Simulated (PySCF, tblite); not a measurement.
# C4H11GaGeS: geometry, infrared bands and NMR shifts

Wanted: the infrared bands and NMR shifts of C4H11GaGeS (`CS/[C]([GeH3])=C\[CH2][GaH2]`), by calculation.

Computed with tblite 0.8.0 and PySCF 2.14.0, with density-fitted response routines of our own, on a single molecule in the gas phase. Atoms count from 0, in the outputs and in this text.

## Step 1: The molecule as given

18 atoms, charge 0, multiplicity 1; geometry from: force field or distance geometry start.

Bonds of the start (Å): C0–S1 1.78, S1–C2 1.79, C2–Ge3 1.93, C2–C4 1.33, C4–C5 1.49, C5–Ga6 1.99, C0–H7 1.11, C0–H8 1.12, C0–H9 1.12, Ge3–H10 1.55, Ge3–H11 1.58, Ge3–H12 1.53, C4–H13 1.09, C5–H14 1.10, C5–H15 1.11, Ga6–H16 1.43, Ga6–H17 1.57.

## Step 2: Optimising the geometry with GFN2-xTB

Job settings and geometry (Å):

```
{"job": {"kind": "relax", "xc": "GFN2-xTB", "basis": "xTB"}, "charge": 0, "multiplicity": 1}
C     -0.858500     2.743600    -0.577800
S      0.221400     1.348600    -0.787500
C     -0.390300    -0.200000    -0.122100
Ge    -2.126000    -0.330300     0.722800
C      0.354300    -1.291500    -0.227800
C      1.680100    -1.159900    -0.902900
Ga     2.964000    -1.719600     0.510000
H     -1.710400     2.636400    -1.286600
H     -0.313100     3.693200    -0.800300
H     -1.264400     2.870200     0.457300
H     -3.204600    -0.891900    -0.244000
H     -2.011100    -1.409800     1.872000
H     -2.618500     0.986000     1.319100
H     -0.007000    -2.243300     0.155800
H      1.860300    -0.124100    -1.215600
H      1.727300    -1.803000    -1.808400
H      1.779400    -1.922500     1.290500
H      3.908200    -1.175800     1.633800
```

On the command line:

```console
> OMP_NUM_THREADS=1 python probes_run.py task.json out
```

One launch serves the whole session: the jobs run in the order shown.

Output:

```text
step      E/eV     max force
  0    -554.83495    3.436
  1    -555.19309    2.398
  2    -555.49139    1.409
  3    -555.68440    1.325
  4    -555.89300    1.400
  5    -556.04424    1.232
  6    -556.14564    0.939
  7    -556.22630    0.568
  8    -556.28164    0.606
  9    -556.31668    0.565
 10    -556.35358    0.519
 11    -556.39269    0.466
 12    -556.42240    0.594
 13    -556.44953    0.481
 14    -556.47160    0.327
 15    -556.48745    0.299
 16    -556.50001    0.299
 17    -556.51230    0.332
 18    -556.52270    0.234
 19    -556.53042    0.254
 20    -556.53692    0.221
 21    -556.54352    0.225
 22    -556.55084    0.223
 23    -556.55871    0.268
 24    -556.56563    0.226
 25    -556.57070    0.149
 26    -556.57448    0.156
 27    -556.57773    0.162
 28    -556.58083    0.126
 29    -556.58360    0.126
 30    -556.58589    0.102
 31    -556.58793    0.100
 32    -556.58984    0.104
 33    -556.59142    0.077
 34    -556.59268    0.071
 35    -556.59392    0.075
 36    -556.59563    0.104
 37    -556.59816    0.121
 38    -556.60136    0.111
 39    -556.60447    0.118
 40    -556.60704    0.124
 41    -556.60966    0.125
 42    -556.61288    0.143
 43    -556.61638    0.138
 44    -556.61986    0.140
 45    -556.62354    0.140
 46    -556.62790    0.186
 47    -556.63262    0.177
 48    -556.63650    0.117
 49    -556.63884    0.107
 50    -556.64043    0.098
 51    -556.64205    0.130
 52    -556.64391    0.137
 53    -556.64592    0.098
 54    -556.64850    0.113
 55    -556.64983    0.114
 56    -556.65265    0.106
 57    -556.65495    0.141
 58    -556.65769    0.151
 59    -556.66060    0.159
 60    -556.66434    0.166
 61    -556.66834    0.162
 62    -556.67309    0.242
 63    -556.67807    0.227
 64    -556.68472    0.206
 65    -556.68962    0.173
 66    -556.69376    0.137
 67    -556.69649    0.125
 68    -556.69988    0.151
 69    -556.70447    0.208
 70    -556.71007    0.185
 71    -556.71446    0.155
 72    -556.71830    0.154
 73    -556.72258    0.176
 74    -556.72856    0.243
 75    -556.73509    0.230
 76    -556.74253    0.256
 77    -556.75050    0.221
 78    -556.76490    0.265
 79    -556.77605    0.265
 80    -556.79262    0.362
 81    -556.80739    0.358
 82    -556.82545    0.359
 83    -556.85282    0.445
 84    -556.84409    1.116
 85    -556.90077    0.918
 86    -556.94357    0.609
 87    -556.98998    0.425
 88    -557.02805    0.762
 89    -557.06897    0.493
 90    -557.10057    0.657
 91    -557.13939    0.561
 92    -557.16479    0.316
 93    -557.18418    0.356
 94    -557.19994    0.351
 95    -557.21564    0.395
 96    -557.22884    0.380
 97    -557.24038    0.308
 98    -557.24928    0.255
 99    -557.25829    0.263
100    -557.26957    0.220
101    -557.28185    0.260
102    -557.29166    0.214
103    -557.29869    0.221
104    -557.30369    0.135
105    -557.30733    0.166
106    -557.31039    0.132
107    -557.31461    0.165
108    -557.31889    0.280
109    -557.32480    0.178
110    -557.33199    0.139
111    -557.33735    0.141
112    -557.34171    0.152
113    -557.34667    0.147
114    -557.35120    0.121
115    -557.35544    0.139
116    -557.35950    0.149
117    -557.36381    0.143
118    -557.36789    0.130
119    -557.37113    0.143
120    -557.37383    0.142
121    -557.37678    0.133
122    -557.38100    0.148
123    -557.38728    0.175
124    -557.39498    0.188
125    -557.40198    0.151
126    -557.40761    0.185
127    -557.41125    0.140
128    -557.41418    0.130
129    -557.41840    0.125
130    -557.42265    0.169
131    -557.42870    0.250
132    -557.43423    0.231
133    -557.43866    0.185
134    -557.44186    0.110
135    -557.44424    0.116
136    -557.44649    0.130
137    -557.44845    0.124
138    -557.45012    0.081
139    -557.45135    0.070
140    -557.45235    0.076
141    -557.45318    0.063
142    -557.45382    0.052
143    -557.45423    0.061
144    -557.45450    0.044
145    -557.45471    0.033
146    -557.45495    0.027
147    -557.45521    0.030
148    -557.45540    0.031
149    -557.45554    0.027
150    -557.45563    0.024
151    -557.45569    0.018
152    -557.45573    0.018
153    -557.45577    0.015
154    -557.45579    0.011
155    -557.45581    0.007
```

Along the way: (not every step is listed)

```csv
step,energy from step 0 (eV),largest force (eV/Å)
0,0.0000,3.4357
1,-0.3581,2.3979
2,-0.6564,1.4089
3,-0.8494,1.3247
4,-1.0580,1.3997
5,-1.2093,1.2322
6,-1.3107,0.9387
7,-1.3913,0.5680
8,-1.4467,0.6060
22,-1.7159,0.2225
36,-1.7607,0.1041
50,-1.8055,0.0981
64,-1.8498,0.2065
78,-1.9299,0.2649
92,-2.3298,0.3158
106,-2.4754,0.1319
120,-2.5389,0.1417
134,-2.6069,0.1103
148,-2.6205,0.0306
150,-2.6207,0.0243
151,-2.6207,0.0175
152,-2.6208,0.0175
153,-2.6208,0.0151
154,-2.6208,0.0110
155,-2.6209,0.0073
```

Close pairs (by a distance rule), those that changed most:

```
   bond  before (Å)  after (Å)  change (Å)
 S1–Ga6       4.315      2.489      -1.826
Ga6–H16       1.433      1.572      +0.139
Ge3–H11       1.581      1.491      -0.090
 C5–Ga6       1.989      2.056      +0.066
Ge3–H10       1.554      1.493      -0.061
  C0–S1       1.777      1.821      +0.044
  C0–H8       1.117      1.087      -0.031
  C0–H9       1.119      1.089      -0.030
```

The next job starts from the end point, and lists it.

## Step 3: Vibrational analysis with GFN2-xTB

Job settings and geometry (Å):

```
{"job": {"kind": "ir", "xc": "GFN2-xTB", "basis": "xTB"}, "charge": 0, "multiplicity": 1}
C     -0.249603     2.222646     0.288819
S      0.272529     0.969991    -0.925460
C     -0.557387    -0.473717    -0.268050
Ge    -2.464396    -0.321187     0.055455
C      0.134986    -1.615337    -0.181946
C      1.568020    -1.743355    -0.526159
Ga     2.335400     0.050683     0.121039
H     -1.325436     2.364350     0.213080
H      0.267222     3.142994     0.030284
H      0.033421     1.900163     1.289719
H     -3.093254     0.495404    -1.024069
H     -3.068612    -1.684330     0.080024
H     -2.763204     0.338110     1.366204
H     -0.389887    -2.478534     0.218534
H      1.700035    -1.733149    -1.619538
H      1.975173    -2.689676    -0.161195
H      2.075415     0.502493     1.603823
H      3.540820     0.758768    -0.572223
```

Output:

```text
mode    cm-1     km/mol
  1      44.3      2.70
  2     110.0      0.06
  3     115.9      0.47
  4     131.9      0.41
  5     148.5      1.46
  6     165.2      3.19
  7     186.2      0.53
  8     213.7     12.31
  9     256.8     17.21
 10     309.3     18.29
 11     371.0     39.36
 12     374.0     70.20
 13     405.2     20.68
 14     482.9     15.93
 15     522.7     46.31
 16     538.4    211.69
 17     543.6    124.22
 18     591.9     55.15
 19     624.2     68.82
 20     702.5    363.27
 21     711.2     65.04
 22     765.6    417.79
 23     794.1     26.90
 24     841.0     84.75
 25     850.9     46.61
 26     867.1    100.26
 27     941.0      3.05
 28     950.1      9.06
 29    1031.9     33.78
 30    1054.9     16.45
 31    1137.0     73.79
 32    1240.8      0.63
 33    1307.1      1.64
 34    1420.2     10.60
 35    1430.4      9.51
 36    1431.5      2.48
 37    1589.4    225.72
 38    1596.0    115.45
 39    1671.4    591.78
 40    1994.1    151.12
 41    2067.9    363.01
 42    2099.3    373.82
 43    2836.1     22.44
 44    2946.8     24.01
 45    2986.4      3.88
 46    2988.0     35.72
 47    3009.5      3.50
 48    3040.6      1.77
```

Which atoms move in the most intense modes:

```csv
cm⁻¹,km/mol,atoms
538,211.7,"H16 55 %, H17 16 %"
702,363.3,"H16 47 %, H17 42 %"
766,417.8,"H10 34 %, H11 33 %, H12 26 %"
1589,225.7,"H16 71 %, H17 13 %"
1671,591.8,"H17 85 %, H16 12 %"
1994,151.1,"H12 57 %, H10 23 %, H11 20 %"
2068,363.0,"H12 42 %, H10 38 %, H11 19 %"
2099,373.8,"H11 60 %, H10 38 %"
```

## Step 4: Shielding tensors: PBE0/pcSseg-1

The job, as its differences from that of step 3:

```diff
@@ -1,2 +1,2 @@
-{"job": {"kind": "ir", "xc": "GFN2-xTB", "basis": "xTB"}, "charge": 0, "multiplicity": 1}
+{"job": {"kind": "nmr", "xc": "PBE0", "basis": "pcSseg-1"}, "charge": 0, "multiplicity": 1}
 C     -0.249603     2.222646     0.288819
```

Level: GIAO PBE0/pcSseg-1 NMR shielding, non-relativistic, gas phase.

Output:

```text
coarse grid: 69064 points
cycle   1  E = -4557.6246339814  dE = -5.455e-01  |g| = 1.273e+00  |ddm| = 4.137e+00
cycle   2  E = -4557.5566801642  dE =  6.795e-02  |g| = 1.378e+00  |ddm| = 1.289e+00
cycle   3  E = -4557.7398585539  dE = -1.832e-01  |g| = 1.578e-01  |ddm| = 8.870e-01
cycle   4  E = -4557.7433495065  dE = -3.491e-03  |g| = 8.746e-02  |ddm| = 2.202e-01
cycle   5  E = -4557.7451934970  dE = -1.844e-03  |g| = 1.565e-02  |ddm| = 8.985e-02
cycle   6  E = -4557.7452447457  dE = -5.125e-05  |g| = 5.199e-03  |ddm| = 2.043e-02
cycle   7  E = -4557.7452502933  dE = -5.548e-06  |g| = 1.161e-03  |ddm| = 6.209e-03
final grid: 142000 points
cycle   8  E = -4557.7452637776  dE =  2.436e-07  |g| = 1.651e-03  |ddm| = 3.717e-03
cycle   9  E = -4557.7452628930  dE =  8.846e-07  |g| = 2.546e-03  |ddm| = 4.491e-03
cycle  10  E = -4557.7452644230  dE = -1.530e-06  |g| = 1.919e-04  |ddm| = 2.700e-03
cycle  11  E = -4557.7452644327  dE = -9.730e-09  |g| = 4.914e-05  |ddm| = 2.688e-04
cycle  12  E = -4557.7452644332  dE = -5.411e-10  |g| = 8.610e-06  |ddm| = 5.125e-05
converged SCF energy = -4557.7452644332

GIAO shielding tensors (ppm)
atom      isotropic    diamagn.    paramagn.     s11        s22        s33       span
  0 C      156.473     254.019     -97.546    135.312    149.717    184.388     49.076
  1 S      511.961    1058.829    -546.868    356.363    471.311    708.210    351.848
  2 C       61.107     268.174    -207.067    -24.737     75.383    132.674    157.411
  3 Ge    1561.468    2754.949   -1193.481   1472.833   1535.783   1675.788    202.955
  4 C       16.858     253.169    -236.312   -106.921     15.027    142.467    249.388
  5 C      161.138     254.655     -93.517    131.073    160.640    191.700     60.627
  6 Ga    1362.526    2637.044   -1274.518   1244.635   1409.555   1433.388    188.754
  7 H       28.957      31.279      -2.323     23.166     28.647     35.056     11.890
  8 H       29.546      29.984      -0.438     24.585     26.228     37.827     13.242
  9 H       29.416      31.372      -1.955     25.290     28.387     34.571      9.280
 10 H       27.817      29.064      -1.246     20.712     23.723     39.017     18.305
 11 H       27.810      29.126      -1.316     20.664     23.090     39.677     19.014
 12 H       27.518      29.295      -1.777     20.489     23.684     38.382     17.893
 13 H       24.110      32.978      -8.869     19.887     23.702     28.739      8.852
 14 H       29.407      30.732      -1.325     25.482     26.445     36.294     10.811
 15 H       29.750      29.999      -0.249     24.858     27.248     37.145     12.287
 16 H       26.998      29.011      -2.012     20.894     24.365     35.736     14.843
 17 H       26.243      28.704      -2.461     19.421     21.613     37.694     18.272
```

Wall time 56 s (1 thread of Arm Neoverse V2, shared host); peak memory 1.1 GiB.

Shifts follow as δ = σ(reference) − σ, with reference shieldings (ppm) from runs at the same level and on the same kind of geometry: 1H TMS 31.72, 13C TMS 186.9, 33S CS2 504, 73Ge GeMe4 1331. The references are single molecules in the gas phase. Atoms listed in one row are averaged.

```
        atoms                                  environment  σ (ppm)  δ (ppm)
           C4                                    alkene CH     16.9    170.1
           C2              fully substituted alkene carbon     61.1    125.8
           C0                    methyl carbon bonded to S    156.5     30.5
           C5                 allylic sp3 CH2 bonded to Ga    161.1     25.8
          H13                     hydrogen on an alkene CH    24.11     7.61
     H16, H17                                                 26.62     5.10
H10, H11, H12          hydrogen on a germanium bonded to C    27.72     4.00
   H7, H8, H9      hydrogen on a methyl carbon bonded to S    29.31     2.41
     H14, H15  hydrogen on an allylic sp3 CH2 bonded to Ga    29.58     2.14
           S1                                                   512       -8
          Ge3                   germanium bonded to C, 3 H     1561     -231
          Ga6                                                  1363        –
```

Charges from the same density, by scheme (e):

```
atoms  Mulliken    IAO  Hirshfeld  ESP fit
   C0     -0.36  -0.50      -0.11    -0.51
   S1      0.00   0.31       0.14     0.01
   C2     -0.64  -0.41      -0.12    -0.22
  Ge3      0.38   0.48       0.29     0.19
   C4     -0.01  -0.09      -0.03     0.11
   C5     -0.53  -0.55      -0.19    -0.67
  Ga6      0.50   0.34       0.27     0.64
```

Mayer bond orders: C0–S1 0.94, S1–C2 0.96, C2–Ge3 0.79, C2–C4 1.79, C4–C5 1.08, C5–Ga6 0.73.

The fields below are evaluated on a grid from the run's orbitals.

Frontier orbitals at PBE0/pcSseg-1, with the share of their density that lies nearest to each atom:

| orbital | energy (eV) | lies on |
| --- | --- | --- |
| HOMO | -6.83 | C2 24 %; C5 16 %; C4 13 % |
| LUMO | -0.63 | C4 30 %; C2 23 %; S1 7 % |

ELF in a plane through or near 8 of the atoms.

Values, 10 rows by 14 columns:
```
0.00 0.00 0.00 0.00 0.00 0.00 0.00 0.00 0.00 0.00 0.00 0.00 0.00 0.00
0.00 0.00 0.00 0.00 0.00 0.00 0.00 0.03 0.04 0.00 0.00 0.00 0.00 0.00
0.00 0.00 0.18 0.49 0.12 0.00 0.01 0.94 0.96 0.10 0.01 0.00 0.00 0.00
0.00 0.15 0.99 0.99 0.69 0.13 0.06 0.50 0.74 0.98 0.95 0.01 0.00 0.00
0.00 0.07 0.65 0.31 0.64 0.23 0.65 0.48 0.23 0.35 0.03 0.01 0.00 0.00
0.00 0.00 0.04 0.49 0.89 0.57 0.27 0.21 0.84 0.16 0.28 0.25 0.03 0.00
0.00 0.00 0.10 0.86 0.63 0.87 0.66 0.60 0.53 0.48 0.19 0.19 0.01 0.00
0.00 0.00 0.04 0.79 0.61 0.06 0.89 0.57 0.09 1.00 1.00 0.68 0.01 0.00
0.00 0.00 0.00 0.00 0.00 0.00 0.03 0.00 0.01 0.70 0.68 0.05 0.00 0.00
0.00 0.00 0.00 0.00 0.00 0.00 0.00 0.00 0.00 0.00 0.00 0.00 0.00 0.00
```
The map spans 11.5 Å across and 11.3 Å up, centred on the molecule. Atoms in the plane (x, y in Å): C0 (1.0, 2.0), C2 (0.3, -0.7), Ge3 (2.2, -1.1), C4 (-0.7, -1.5), C5 (-2.1, -1.2), Ga6 (-2.2, 0.8), H7 (2.0, 1.8), H11 (2.4, -2.6).

On the surface of density 0.002 e/bohr³ the electrostatic potential runs from -0.88 to 1.22 V.

## Step 5: Outcome

```
                                                              quantity                             value
                             strongest single infrared mode (GFN2-xTB)             1671 cm⁻¹, 592 km/mol
                                          zero-point energy (GFN2-xTB)                     75.0 kcal/mol
                                13C shifts against TMS (PBE0/pcSseg-1)      170.1, 125.8, 30.5, 25.8 ppm
1H shifts against TMS (PBE0/pcSseg-1, means over atoms taken as alike)  7.61, 5.10, 4.00, 2.41, 2.14 ppm
                                33S shifts against CS2 (PBE0/pcSseg-1)                            -8 ppm
                             73Ge shifts against GeMe4 (PBE0/pcSseg-1)                          -231 ppm
                                      shieldings of Ga (PBE0/pcSseg-1)                    Ga6 1362.5 ppm
                                 surface potential, least and greatest                -0.88 V and 1.22 V
```

Relaxing lowered the energy by 2.621 eV in 155 steps; the close pair that moved most is S1–Ga6, from 4.315 to 2.489 Å. No mode is imaginary among the 48: a minimum at this level. The strongest single mode, at 1671 cm⁻¹, moves mainly H17. Unscaled tight-binding wavenumbers are off by several per cent, some by more. Its intensities can rank the bands wrongly. The most deshielded hydrogen is H13 (hydrogen on an alkene CH), at 7.61 ppm: olefinic region. At PBE0/pcSseg-1: Shielding is most anisotropic at S1 (span 352 ppm, paramagnetic term -547 ppm). By nearest atom (PBE0/pcSseg-1), the HOMO sits on C2 24 %; C5 16 % and the LUMO on C4 30 %; C2 23 %. Spin-orbit coupling is left out, which matters for shieldings and couplings at and beside the heavy atoms.
